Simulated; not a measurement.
# C3H9Ga: relaxing the atoms and nudged elastic band, part 2 of 3

Aim: for C3H9Ga, 3 runs in a chain (relaxing the atoms and nudged elastic band).

DFT B3LYP, Gaussian basis def2-TZVP. The steps go on from the part before.

### 3 Relaxing the atoms

input.yaml

```yaml
relax:
  f_tol: 0.001
  max_steps: 200
crystal:
  periodic: [false, false, false]
  atoms:
    - { symbol: Ga, position_ang: [0.0, 0.0, 0.0] }
    - { symbol: C, position_ang: [1.976985, 0.012843, -0.001813] }
    - { symbol: H, position_ang: [2.357655, -0.503393, 0.884027] }
    - { symbol: H, position_ang: [2.358194, -0.533778, -0.868815] }
    - { symbol: H, position_ang: [2.395661, 1.019503, -0.018409] }
    - { symbol: C, position_ang: [-3.894915, -0.795317, 0.002701] }
    - { symbol: H, position_ang: [-3.376763, -1.152972, 0.893825] }
    - { symbol: H, position_ang: [-3.378413, -1.150956, -0.890185] }
    - { symbol: H, position_ang: [-4.922555, -1.162, 0.003237] }
    - { symbol: C, position_ang: [-3.904917, 0.744649, 0.004451] }
    - { symbol: H, position_ang: [-4.423069, 1.102304, -0.886672] }
    - { symbol: H, position_ang: [-4.42142, 1.100288, 0.897338] }
    - { symbol: H, position_ang: [-2.877277, 1.111332, 0.003916] }
basis:
  gaussian: { orbitals: def2-TZVP }
hamiltonian:
  xc: { name: B3LYP }
scf:
  lower_state_search: "off"
```

Command:

```sh
dft run input.yaml --threads 8 --pin off --max-ram 16384MiB --backend cpu --events-out ev --progress --plain --runs-dir out
```

Output:

```text
Warning: RAYON_NUM_THREADS=8 ignored (pool sized by the plan → 8); use --threads N
The last accepted step is kept in <dir> (removed where the run ends without a failure and the disk answers)
Engine: dft, x86_64-unknown-linux-gnu
Functional definition: B3LYP
  parameter a0 = 0.2
  parameter ax = 0.72
  parameter ac = 0.81
  exchange = (1 - a0 - ax)*slater_x + ax*b88_x + a0*exact_x
  correlation = (1 - ac)*vwn_rpa_c + ac*lyp_c
these checks for a lower state are left out or cut short: stability, starts, cluster_reference, orbital_swaps, neighbouring_geometries, increment
1339 factors; their error is unknown
mean field evaluation 1: about -55621.6454 eV, gradient 8.6e1 eV
mean field evaluation 2: about -55605.7352 eV, gradient 1.1e2 eV
mean field evaluation 4: about -55638.3046 eV, gradient 6.2e0 eV
mean field evaluation 8: about -55638.3720 eV, gradient 5.1e-2 eV
mean field evaluation 16: about -55638.4968 eV, gradient 1.9e-4 eV
mean field -55638.49679329 eV, -2044.6770440259 hartree, gradient 8.0e-6 eV, S^2 0.000000; 0 other end points of the search recorded, 0 dependent functions left out
the calculation of the forces begins
reference -55638.49711983 eV, -2044.6770560257 hartree; 29, 29 occupied and 166, 166 virtual orbitals, 1339 factors
relax step   1: F+E_penalty+E_count = -55638.49679329 eV  Δ(F+E_penalty+E_count) = +0.000e0 eV  max|allowed force component| = 7.928e-1 eV/Å  Δτ_max = 0.0000 Å  (16 SCF iters, accepted)
these checks for a lower state are left out or cut short: stability, starts, cluster_reference, orbital_swaps, neighbouring_geometries, increment
1339 factors; their error is unknown
mean field -55638.57832338 eV, -2044.6800402015 hartree, gradient 1.5e-6 eV, S^2 0.000000; 0 other end points of the search recorded, 0 dependent functions left out
the calculation of the forces begins
reference -55638.57865621 eV, -2044.6800524326 hartree; 29, 29 occupied and 166, 166 virtual orbitals, 1339 factors
relax step   2: F+E_penalty+E_count = -55638.57832338 eV  Δ(F+E_penalty+E_count) = -8.153e-2 eV  max|allowed force component| = 3.916e-1 eV/Å  Δτ_max = 0.1947 Å  (20 SCF iters, accepted)
these checks for a lower state are left out or cut short: stability, starts, cluster_reference, orbital_swaps, neighbouring_geometries, increment
1339 factors; their error is unknown
mean field evaluation 32: about -55638.6024 eV, gradient 1.6e-6 eV
mean field -55638.60240523 eV, -2044.6809251930 hartree, gradient 2.1e-6 eV, S^2 0.000000; 0 other end points of the search recorded, 0 dependent functions left out
the calculation of the forces begins
reference -55638.60274342 eV, -2044.6809376212 hartree; 29, 29 occupied and 166, 166 virtual orbitals, 1339 factors
relax step   3: F+E_penalty+E_count = -55638.60240523 eV  Δ(F+E_penalty+E_count) = -2.408e-2 eV  max|allowed force component| = 4.948e-2 eV/Å  Δτ_max = 0.1708 Å  (20 SCF iters, accepted)
[... from here on, the SCF cycles and remarks between the steps are left out ...]
relax step   4: F+E_penalty+E_count = -55638.60782090 eV  Δ(F+E_penalty+E_count) = -5.416e-3 eV  max|allowed force component| = 5.723e-2 eV/Å  Δτ_max = 0.1285 Å  (21 SCF iters, accepted)
relax step   5: F+E_penalty+E_count = -55638.61042376 eV  Δ(F+E_penalty+E_count) = -2.603e-3 eV  max|allowed force component| = 3.371e-2 eV/Å  Δτ_max = 0.1209 Å  (20 SCF iters, accepted)
relax step   6: F+E_penalty+E_count = -55638.61187574 eV  Δ(F+E_penalty+E_count) = -1.452e-3 eV  max|allowed force component| = 1.325e-2 eV/Å  Δτ_max = 0.1327 Å  (20 SCF iters, accepted)
relax step   7: F+E_penalty+E_count = -55638.61273064 eV  Δ(F+E_penalty+E_count) = -8.549e-4 eV  max|allowed force component| = 1.322e-2 eV/Å  Δτ_max = 0.1454 Å  (20 SCF iters, accepted)
relax step   8: F+E_penalty+E_count = -55638.61340201 eV  Δ(F+E_penalty+E_count) = -6.714e-4 eV  max|allowed force component| = 1.739e-2 eV/Å  Δτ_max = 0.1755 Å  (19 SCF iters, accepted)
relax step   9: F+E_penalty+E_count = -55638.61381634 eV  Δ(F+E_penalty+E_count) = -4.143e-4 eV  max|allowed force component| = 4.001e-2 eV/Å  Δτ_max = 0.1951 Å  (20 SCF iters, accepted)
relax step  10: F+E_penalty+E_count = -55638.61400387 eV  Δ(F+E_penalty+E_count) = -1.875e-4 eV  max|allowed force component| = 4.614e-2 eV/Å  Δτ_max = 0.1017 Å  (20 SCF iters, accepted)
relax step  11: F+E_penalty+E_count = -55638.61416782 eV  Δ(F+E_penalty+E_count) = -1.639e-4 eV  max|allowed force component| = 4.801e-2 eV/Å  Δτ_max = 0.1122 Å  (19 SCF iters, accepted)
relax step  12: F+E_penalty+E_count = -55638.61430010 eV  Δ(F+E_penalty+E_count) = -1.323e-4 eV  max|allowed force component| = 4.245e-2 eV/Å  Δτ_max = 0.0349 Å  (20 SCF iters, accepted)
relax step  13: F+E_penalty+E_count = -55638.61451224 eV  Δ(F+E_penalty+E_count) = -2.121e-4 eV  max|allowed force component| = 1.751e-2 eV/Å  Δτ_max = 0.0732 Å  (20 SCF iters, accepted)
relax step  14: F+E_penalty+E_count = -55638.61461832 eV  Δ(F+E_penalty+E_count) = -1.061e-4 eV  max|allowed force component| = 1.371e-2 eV/Å  Δτ_max = 0.1085 Å  (20 SCF iters, accepted)
relax step  15: F+E_penalty+E_count = -55638.61463743 eV  Δ(F+E_penalty+E_count) = -1.911e-5 eV  max|allowed force component| = 1.908e-2 eV/Å  Δτ_max = 0.0463 Å  (20 SCF iters, accepted)
relax step  16: F+E_penalty+E_count = -55638.61465419 eV  Δ(F+E_penalty+E_count) = -1.675e-5 eV  max|allowed force component| = 1.631e-2 eV/Å  Δτ_max = 0.0138 Å  (21 SCF iters, accepted)
relax step  17: F+E_penalty+E_count = -55638.61469210 eV  Δ(F+E_penalty+E_count) = -3.792e-5 eV  max|allowed force component| = 1.446e-2 eV/Å  Δτ_max = 0.0473 Å  (20 SCF iters, accepted)
relax step  18: F+E_penalty+E_count = -55638.61472287 eV  Δ(F+E_penalty+E_count) = -3.076e-5 eV  max|allowed force component| = 1.874e-2 eV/Å  Δτ_max = 0.0753 Å  (19 SCF iters, accepted)
relax step  19: F+E_penalty+E_count = -55638.61472816 eV  Δ(F+E_penalty+E_count) = -5.299e-6 eV  max|allowed force component| = 2.462e-2 eV/Å  Δτ_max = 0.0640 Å  (20 SCF iters, accepted)
relax step  20: F+E_penalty+E_count = -55638.61473777 eV  Δ(F+E_penalty+E_count) = -9.602e-6 eV  max|allowed force component| = 1.729e-2 eV/Å  Δτ_max = 0.0124 Å  (21 SCF iters, accepted)
relax step  21: F+E_penalty+E_count = -55638.61475281 eV  Δ(F+E_penalty+E_count) = -1.504e-5 eV  max|allowed force component| = 5.456e-3 eV/Å  Δτ_max = 0.0083 Å  (21 SCF iters, accepted)
relax step  22: F+E_penalty+E_count = -55638.61476495 eV  Δ(F+E_penalty+E_count) = -1.214e-5 eV  max|allowed force component| = 1.304e-3 eV/Å  Δτ_max = 0.0332 Å  (21 SCF iters, accepted)
relax step  23: F+E_penalty+E_count = -55638.61477555 eV  Δ(F+E_penalty+E_count) = -1.061e-5 eV  max|allowed force component| = 9.057e-3 eV/Å  Δτ_max = 0.1029 Å  (19 SCF iters, accepted)
relax step  24: F+E_penalty+E_count = -55638.61478245 eV  Δ(F+E_penalty+E_count) = -6.896e-6 eV  max|allowed force component| = 5.779e-3 eV/Å  Δτ_max = 0.0065 Å  (21 SCF iters, accepted)
relax step  25: F+E_penalty+E_count = -55638.61478623 eV  Δ(F+E_penalty+E_count) = -3.775e-6 eV  max|allowed force component| = 5.691e-3 eV/Å  Δτ_max = 0.0260 Å  (21 SCF iters, accepted)
relax step  26: F+E_penalty+E_count = -55638.61478943 eV  Δ(F+E_penalty+E_count) = -3.206e-6 eV  max|allowed force component| = 4.174e-4 eV/Å  Δτ_max = 0.0362 Å  (21 SCF iters, accepted)
relax step  27: F+E_penalty+E_count = -55638.61479067 eV  Δ(F+E_penalty+E_count) = -1.235e-6 eV  max|allowed force component| = 1.855e-3 eV/Å  Δτ_max = 0.0260 Å  (21 SCF iters, accepted)
relax step  28: F+E_penalty+E_count = -55638.61479193 eV  Δ(F+E_penalty+E_count) = -1.262e-6 eV  max|allowed force component| = 2.743e-3 eV/Å  Δτ_max = 0.0264 Å  (21 SCF iters, accepted)
relax step  29: F+E_penalty+E_count = -55638.61479387 eV  Δ(F+E_penalty+E_count) = -1.945e-6 eV  max|allowed force component| = 3.145e-3 eV/Å  Δτ_max = 0.0371 Å  (21 SCF iters, accepted)
relax step  30: F+E_penalty+E_count = -55638.61479570 eV  Δ(F+E_penalty+E_count) = -1.822e-6 eV  max|allowed force component| = 4.000e-3 eV/Å  Δτ_max = 0.0252 Å  (21 SCF iters, accepted)
relax step  31: F+E_penalty+E_count = -55638.61479943 eV  Δ(F+E_penalty+E_count) = -3.734e-6 eV  max|allowed force component| = 8.051e-3 eV/Å  Δτ_max = 0.0468 Å  (21 SCF iters, accepted)
relax step  32: F+E_penalty+E_count = -55638.61480318 eV  Δ(F+E_penalty+E_count) = -3.750e-6 eV  max|allowed force component| = 1.068e-2 eV/Å  Δτ_max = 0.0372 Å  (21 SCF iters, accepted)
relax step  33: F+E_penalty+E_count = -55638.61480872 eV  Δ(F+E_penalty+E_count) = -5.540e-6 eV  max|allowed force component| = 1.202e-2 eV/Å  Δτ_max = 0.0418 Å  (21 SCF iters, accepted)
relax step  34: F+E_penalty+E_count = -55638.61481637 eV  Δ(F+E_penalty+E_count) = -7.648e-6 eV  max|allowed force component| = 9.903e-3 eV/Å  Δτ_max = 0.0297 Å  (21 SCF iters, accepted)
relax step  35: F+E_penalty+E_count = -55638.61482769 eV  Δ(F+E_penalty+E_count) = -1.132e-5 eV  max|allowed force component| = 7.687e-3 eV/Å  Δτ_max = 0.0414 Å  (21 SCF iters, accepted)
relax step  36: F+E_penalty+E_count = -55638.61483012 eV  Δ(F+E_penalty+E_count) = -2.426e-6 eV  max|allowed force component| = 3.989e-3 eV/Å  Δτ_max = 0.0174 Å  (21 SCF iters, accepted)
relax step  37: F+E_penalty+E_count = -55638.61483100 eV  Δ(F+E_penalty+E_count) = -8.813e-7 eV  max|allowed force component| = 2.045e-3 eV/Å  Δτ_max = 0.0075 Å  (21 SCF iters, accepted)
relax step  38: F+E_penalty+E_count = -55638.61483190 eV  Δ(F+E_penalty+E_count) = -9.039e-7 eV  max|allowed force component| = 3.284e-3 eV/Å  Δτ_max = 0.0056 Å  (21 SCF iters, accepted)
relax step  39: F+E_penalty+E_count = -55638.61483344 eV  Δ(F+E_penalty+E_count) = -1.535e-6 eV  max|allowed force component| = 7.308e-3 eV/Å  Δτ_max = 0.0088 Å  (21 SCF iters, accepted)
relax step  40: F+E_penalty+E_count = -55638.61483657 eV  Δ(F+E_penalty+E_count) = -3.136e-6 eV  max|allowed force component| = 1.184e-2 eV/Å  Δτ_max = 0.0197 Å  (21 SCF iters, accepted)
relax step  41: F+E_penalty+E_count = -55638.61484179 eV  Δ(F+E_penalty+E_count) = -5.214e-6 eV  max|allowed force component| = 1.454e-2 eV/Å  Δτ_max = 0.0339 Å  (21 SCF iters, accepted)
relax step  42: F+E_penalty+E_count = -55638.61485041 eV  Δ(F+E_penalty+E_count) = -8.619e-6 eV  max|allowed force component| = 1.346e-2 eV/Å  Δτ_max = 0.0568 Å  (21 SCF iters, accepted)
relax step  43: F+E_penalty+E_count = -55638.61486251 eV  Δ(F+E_penalty+E_count) = -1.210e-5 eV  max|allowed force component| = 6.986e-3 eV/Å  Δτ_max = 0.0884 Å  (21 SCF iters, accepted)
relax step  44: F+E_penalty+E_count = -55638.61487351 eV  Δ(F+E_penalty+E_count) = -1.100e-5 eV  max|allowed force component| = 2.345e-3 eV/Å  Δτ_max = 0.1362 Å  (21 SCF iters, accepted)
relax step  45: F+E_penalty+E_count = -55638.61487396 eV  Δ(F+E_penalty+E_count) = -4.530e-7 eV  max|allowed force component| = 2.920e-3 eV/Å  Δτ_max = 0.0449 Å  (21 SCF iters, accepted)
relax step  46: F+E_penalty+E_count = -55638.61487456 eV  Δ(F+E_penalty+E_count) = -5.956e-7 eV  max|allowed force component| = 1.910e-3 eV/Å  Δτ_max = 0.0206 Å  (21 SCF iters, accepted)
relax step  47: F+E_penalty+E_count = -55638.61487487 eV  Δ(F+E_penalty+E_count) = -3.164e-7 eV  max|allowed force component| = 7.357e-4 eV/Å  Δτ_max = 0.0084 Å  (21 SCF iters, accepted)
relax step  48: F+E_penalty+E_count = -55638.61487540 eV  Δ(F+E_penalty+E_count) = -5.267e-7 eV  max|allowed force component| = 1.449e-3 eV/Å  Δτ_max = 0.0072 Å  (21 SCF iters, accepted)
relax step  49: F+E_penalty+E_count = -55638.61487641 eV  Δ(F+E_penalty+E_count) = -1.011e-6 eV  max|allowed force component| = 4.782e-3 eV/Å  Δτ_max = 0.0073 Å  (21 SCF iters, accepted)
relax step  50: F+E_penalty+E_count = -55638.61487867 eV  Δ(F+E_penalty+E_count) = -2.264e-6 eV  max|allowed force component| = 9.724e-3 eV/Å  Δτ_max = 0.0152 Å  (21 SCF iters, accepted)
relax step  51: F+E_penalty+E_count = -55638.61488439 eV  Δ(F+E_penalty+E_count) = -5.718e-6 eV  max|allowed force component| = 1.741e-2 eV/Å  Δτ_max = 0.0410 Å  (21 SCF iters, accepted)
relax step  52: F+E_penalty+E_count = -55638.61490011 eV  Δ(F+E_penalty+E_count) = -1.572e-5 eV  max|allowed force component| = 2.965e-2 eV/Å  Δτ_max = 0.1162 Å  (21 SCF iters, accepted)
relax step  53: F+E_penalty+E_count = -55638.61492468 eV  Δ(F+E_penalty+E_count) = -2.457e-5 eV  max|allowed force component| = 3.673e-2 eV/Å  Δτ_max = 0.1951 Å  (20 SCF iters, accepted)
relax step  54: F+E_penalty+E_count = -55638.61494277 eV  Δ(F+E_penalty+E_count) = -1.809e-5 eV  max|allowed force component| = 1.599e-2 eV/Å  Δτ_max = 0.0261 Å  (21 SCF iters, accepted)
relax step  55: F+E_penalty+E_count = -55638.61495395 eV  Δ(F+E_penalty+E_count) = -1.118e-5 eV  max|allowed force component| = 1.264e-2 eV/Å  Δτ_max = 0.0464 Å  (21 SCF iters, accepted)
relax step  56: F+E_penalty+E_count = -55638.61496487 eV  Δ(F+E_penalty+E_count) = -1.091e-5 eV  max|allowed force component| = 3.386e-3 eV/Å  Δτ_max = 0.0294 Å  (21 SCF iters, accepted)
relax step  57: F+E_penalty+E_count = -55638.61496589 eV  Δ(F+E_penalty+E_count) = -1.027e-6 eV  max|allowed force component| = 5.107e-4 eV/Å  Δτ_max = 0.0315 Å  (21 SCF iters, accepted)
these checks for a lower state are left out or cut short: stability, starts, cluster_reference, orbital_swaps, neighbouring_geometries, increment
1339 factors; their error is unknown
mean field evaluation 416: about -55638.6150 eV, gradient 4.9e-3 eV
mean field -55638.61496596 eV, -2044.6813867914 hartree, gradient 1.1e-6 eV, S^2 0.000000; 0 other end points of the search recorded, 0 dependent functions left out
the calculation of the forces begins
reference -55638.61535404 eV, -2044.6814010529 hartree; 29, 29 occupied and 166, 166 virtual orbitals, 1339 factors
relax step  58: F+E_penalty+E_count = -55638.61496596 eV  Δ(F+E_penalty+E_count) = -7.122e-8 eV  max|allowed force component| = 1.532e-4 eV/Å  Δτ_max = 0.0085 Å  (21 SCF iters, accepted)
Total energy: -55638.61535404 eV, -2044.6814010529 hartree
Atom 0 at     2.111403    -0.067330    -0.002504 Å, force     0.000109    -0.000096    -0.000001 eV/Å
Atom 1 at     4.114839    -0.526374    -0.004725 Å, force    -0.000153     0.000095    -0.000002 eV/Å
Atom 2 at     4.392194    -1.097530     0.888547 Å, force     0.000040    -0.000018     0.000014 eV/Å
Atom 3 at     4.383215    -1.128144    -0.880469 Å, force     0.000043    -0.000014    -0.000015 eV/Å
Atom 4 at     4.729957     0.380461    -0.023538 Å, force    -0.000005     0.000011     0.000004 eV/Å
Atom 5 at    -5.477390    -0.443292     0.005025 Å, force    -0.000020     0.000033     0.000001 eV/Å
Atom 6 at    -5.123796    -0.985103     0.884735 Å, force     0.000023    -0.000020     0.000020 eV/Å
Atom 7 at    -5.125234    -0.982754    -0.876703 Å, force     0.000022    -0.000021    -0.000019 eV/Å
Atom 8 at    -6.568421    -0.490695     0.005853 Å, force    -0.000045     0.000019     0.000001 eV/Å
Atom 9 at    -4.983255     1.001291     0.006548 Å, force     0.000004    -0.000030    -0.000001 eV/Å
Atom 10 at    -5.336705     1.543127    -0.873250 Å, force    -0.000030     0.000026    -0.000021 eV/Å
Atom 11 at    -5.335261     1.540776     0.888366 Å, force    -0.000030     0.000028     0.000019 eV/Å
Atom 12 at    -3.892381     1.048071     0.005715 Å, force     0.000042    -0.000014    -0.000001 eV/Å
Dipole moment:     0.040610    -0.007081    -0.000045 e Å
Checks for a lower state left out: stability, starts, cluster_reference, orbital_swaps, neighbouring_geometries, increment
```

Run time: 4.3 min. Hardware: 8 threads of Intel Xeon at 2.50GHz (Skylake/Cascade Lake), shared host; peak memory 0.47 GiB.

Relaxation path:

```
step  energy from step 1 (eV)  largest force component (eV/Å)
   1                   0.0000                          0.7928
   2                  -0.0815                          0.3916
   3                  -0.1056                          0.0495
   4                  -0.1110                          0.0572
   5                  -0.1136                          0.0337
   6                  -0.1151                          0.0132
   7                  -0.1159                          0.0132
   8                  -0.1166                          0.0174
   9                  -0.1170                          0.0400
  10                  -0.1172                          0.0461
  11                  -0.1174                          0.0480
  12                  -0.1175                          0.0425
  13                  -0.1177                          0.0175
  14                  -0.1178                          0.0137
  15                  -0.1178                          0.0191
  16                  -0.1179                          0.0163
  17                  -0.1179                          0.0145
  18                  -0.1179                          0.0187
  19                  -0.1179                          0.0246
  20                  -0.1179                          0.0173
  21                  -0.1180                          0.0055
  22                  -0.1180                          0.0013
  23                  -0.1180                          0.0091
  24                  -0.1180                          0.0058
  25                  -0.1180                          0.0057
  26                  -0.1180                          0.0004
  27                  -0.1180                          0.0019
  28                  -0.1180                          0.0027
  29                  -0.1180                          0.0031
  30                  -0.1180                          0.0040
  31                  -0.1180                          0.0081
  32                  -0.1180                          0.0107
  33                  -0.1180                          0.0120
  34                  -0.1180                          0.0099
  35                  -0.1180                          0.0077
  36                  -0.1180                          0.0040
  37                  -0.1180                          0.0020
  38                  -0.1180                          0.0033
  39                  -0.1180                          0.0073
  40                  -0.1180                          0.0118
  41                  -0.1180                          0.0145
  42                  -0.1181                          0.0135
  43                  -0.1181                          0.0070
  44                  -0.1181                          0.0023
  45                  -0.1181                          0.0029
  46                  -0.1181                          0.0019
  47                  -0.1181                          0.0007
  48                  -0.1181                          0.0014
  49                  -0.1181                          0.0048
  50                  -0.1181                          0.0097
  51                  -0.1181                          0.0174
  52                  -0.1181                          0.0297
  53                  -0.1181                          0.0367
  54                  -0.1182                          0.0160
  55                  -0.1182                          0.0126
  56                  -0.1182                          0.0034
  57                  -0.1182                          0.0005
  58                  -0.1182                          0.0002
```

Step 1 is the start.

Before: Bond lengths: Ga1–C2 1.977 Å, C2–H3 1.094 Å, C2–H4 1.094 Å, C2–H5 1.090 Å, C6–H7 1.091 Å, C6–H8 1.091 Å, C6–H9 1.091 Å, C6–C10 1.540 Å, C10–H11 1.091 Å, C10–H12 1.091 Å, C10–H13 1.091 Å. Angles (14 of 18 angles, heavy atoms first): Ga1–C2–H3 110.1°, Ga1–C2–H4 110.2°, Ga1–C2–H5 113.0°, H7–C6–C10 109.3°, H8–C6–C10 109.3°, H9–C6–C10 109.3°, C6–C10–H11 109.3°, C6–C10–H12 109.3°, C6–C10–H13 109.3°, H3–C2–H4 106.6°, H3–C2–H5 108.3°, H4–C2–H5 108.4°, H7–C6–H8 109.7°, H7–C6–H9 109.7°.

After: Bond lengths: Ga1–C2 2.055 Å, C2–H3 1.096 Å, C2–H4 1.096 Å, C2–H5 1.096 Å, C6–H7 1.092 Å, C6–H8 1.092 Å, C6–H9 1.092 Å, C6–C10 1.527 Å, C10–H11 1.092 Å, C10–H12 1.092 Å, C10–H13 1.092 Å. Angles (14 of 18 angles, heavy atoms first): Ga1–C2–H3 111.2°, Ga1–C2–H4 111.2°, Ga1–C2–H5 111.2°, H7–C6–C10 111.3°, H8–C6–C10 111.3°, H9–C6–C10 111.4°, C6–C10–H11 111.3°, C6–C10–H12 111.3°, C6–C10–H13 111.3°, H3–C2–H4 107.6°, H3–C2–H5 107.6°, H4–C2–H5 107.6°, H7–C6–H8 107.5°, H7–C6–H9 107.5°.

[end of part 2 of 3]
